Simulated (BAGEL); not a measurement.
**Be4O4 ((BeO)4 ring) at HF/def2-SVP (density fitting with qzvpp-jkfit)**

Aim: the electronic atomisation energy of Be4O4 ((BeO)4 ring) at HF/def2-SVP (density fitting with qzvpp-jkfit), from 3 runs. 

Program for the calculation: BAGEL 1.2.2.

18 further runs of the same task are left out: 10 that didn't finish, 8 set aside as unsound or not needed.

**1. The system as given**

Be4O4: 8 atoms, total charge 0, spin state singlet. The shape comes from GFN2-xTB, which is rough for such elements, and wasn't checked as a minimum.

Bond lengths: Be1–O2 1.410 Å, O2–Be3 1.410 Å, Be3–O4 1.410 Å, O4–Be5 1.410 Å, Be5–O6 1.410 Å, O6–Be7 1.410 Å, Be1–O8 1.410 Å, Be7–O8 1.409 Å. Angles: Be1–O2–Be3 121.2°, O2–Be1–O8 148.8°, O2–Be3–O4 148.7°, Be3–O4–Be5 121.3°, O4–Be5–O6 148.7°, Be5–O6–Be7 121.2°, O6–Be7–O8 148.8°, Be1–O8–Be7 121.3°.

**2. The energy at HF/def2-SVP (density fitting with qzvpp-jkfit)**

input.json reads:

```json
{ "bagel" : [

{
  "title" : "molecule",
  "basis" : "svp",
  "df_basis" : "qzvpp-jkfit",
  "angstrom" : true,
  "geometry" : [
    { "atom" : "Be", "xyz" : [       1.008820,      -0.961530,       1.036950 ] },
    { "atom" : "O", "xyz" : [      -0.305240,      -1.426350,       1.249950 ] },
    { "atom" : "Be", "xyz" : [      -1.399480,      -0.863050,       0.562000 ] },
    { "atom" : "O", "xyz" : [      -1.881350,       0.075890,      -0.373120 ] },
    { "atom" : "Be", "xyz" : [      -1.008590,       0.960450,      -1.038830 ] },
    { "atom" : "O", "xyz" : [       0.305430,       1.426270,      -1.249380 ] },
    { "atom" : "Be", "xyz" : [       1.398990,       0.864190,      -0.559880 ] },
    { "atom" : "O", "xyz" : [       1.881420,      -0.075860,       0.372300 ] }
  ]
},

{ "title" : "hf" },

{ "title" : "print", "file" : "orbitals.molden", "orbitals" : true }

]}
```

Run with:

```bash
$ BAGEL_NUM_THREADS=1 BAGEL input.json > input.out
```

Log:

```text
* using 1 threads per process

  ===============================================================
  ===============================================================

  *** Geometry ***

  { "atom" : "Be", "xyz" : [      1.906394,     -1.817028,      1.959552 ] },
  { "atom" : "O", "xyz" : [     -0.576820,     -2.695411,      2.362063 ] },
  { "atom" : "Be", "xyz" : [     -2.644634,     -1.630928,      1.062026 ] },
  { "atom" : "O", "xyz" : [     -3.555236,      0.143411,     -0.705095 ] },
  { "atom" : "Be", "xyz" : [     -1.905959,      1.814987,     -1.963104 ] },
  { "atom" : "O", "xyz" : [      0.577179,      2.695260,     -2.360986 ] },
  { "atom" : "Be", "xyz" : [      2.643708,      1.633082,     -1.058020 ] },
  { "atom" : "O", "xyz" : [      3.555369,     -0.143355,      0.703545 ] },

  Number of auxiliary basis functions:      512

  Since a DF basis is specified, we compute 2- and 3-index integrals:
    o Being stored without compression. Storage requirement is 0.035 GB

  Number of basis functions:       92
  Number of electrons      :       48

    * METHOD: MOLECULE                             0.29

  *** RHF ***

  === Nuclear Repulsion ===
   222.3603226449

      * DIIS with orbital gradients will be used.

  === RHF iteration (svp) ===
      0       -357.56082981          0.02954211           0.09
      1       -357.88494808          0.02266532           0.08
      2       -358.14919264          0.00157924           0.09
      3       -358.15152326          0.00031122           0.09
      4       -358.15166499          0.00008998           0.09
      5       -358.15167696          0.00001209           0.10
      6       -358.15167719          0.00000307           0.10
      7       -358.15167720          0.00000179           0.10
      8       -358.15167720          0.00000037           0.10
      9       -358.15167720          0.00000016           0.10
     10       -358.15167720          0.00000005           0.10
     11       -358.15167720          0.00000001           0.10
     12       -358.15167720          0.00000000           0.10
    * SCF iteration converged.

    * Permanent dipole moment:
           (    0.001135,     0.000365,    -0.001367) a.u.

    * METHOD: HF                                   1.42

    * METHOD: PRINT                                0.02

  ===============================================================
```

Run time: 1.9 s. Hardware: 1 thread of Arm Neoverse V1, shared host; peak memory 0.13 GiB.

**3. The Be atom**

input.json reads:

```json
{ "bagel" : [

{
  "title" : "molecule",
  "basis" : "svp",
  "df_basis" : "qzvpp-jkfit",
  "angstrom" : true,
  "geometry" : [
    { "atom" : "Be", "xyz" : [       0.000000,       0.000000,       0.000000 ] }
  ]
},

{ "title" : "hf" },

{ "title" : "print", "file" : "orbitals.molden", "orbitals" : true }

]}
```

Run the same way, it converges to -14.55371 Eh (log not shown).

**4. The O atom at the same level**

job.json reads:

```json
{ "bagel": [

{
  "title": "molecule",
  "basis": "svp",
  "df_basis": "qzvpp-jkfit",
  "angstrom": true,
  "geometry": [
    { "atom": "O", "xyz": [       0.000000,       0.000000,       0.000000 ] }
  ]
},

{
  "title": "uhf",
  "nopen": 2
},

{
  "title": "print",
  "file": "orbitals.molden",
  "orbitals": true
}

]}
```

Run the same way, it converges to -74.72006 Eh (log not shown).

**5. What came out**

At HF/def2-SVP (density fitting with qzvpp-jkfit):

| quantity | value |
| --- | --- |
| molecule: total energy | -358.15168 Eh |
| molecule: dipole moment | 0.00 D |
| molecule: HOMO energy | -12.37 eV |
| molecule: LUMO energy | 1.60 eV |
| molecule: HOMO–LUMO gap | 13.96 eV |
| Be atom: total energy | -14.55371 Eh |
| Be atom: dipole moment | 0.00 D |
| Be atom: HOMO energy | -8.31 eV |
| Be atom: LUMO energy | 1.51 eV |
| Be atom: HOMO–LUMO gap | 9.82 eV |
| O atom: total energy | -74.72006 Eh |
| O atom: dipole moment | 0.00 D |
| O atom: ⟨S²⟩ | 2.005 |
| electronic atomisation energy | 28.751 eV |

**Reading.** Taking the molecule apart into free atoms costs 28.75 eV (2774 kJ/mol), before zero-point energy and without spin-orbit coupling. Hartree–Fock lacks the correlation of the bonding pairs, which as a rule makes this value much too low; in minimal bases other errors can mask that.
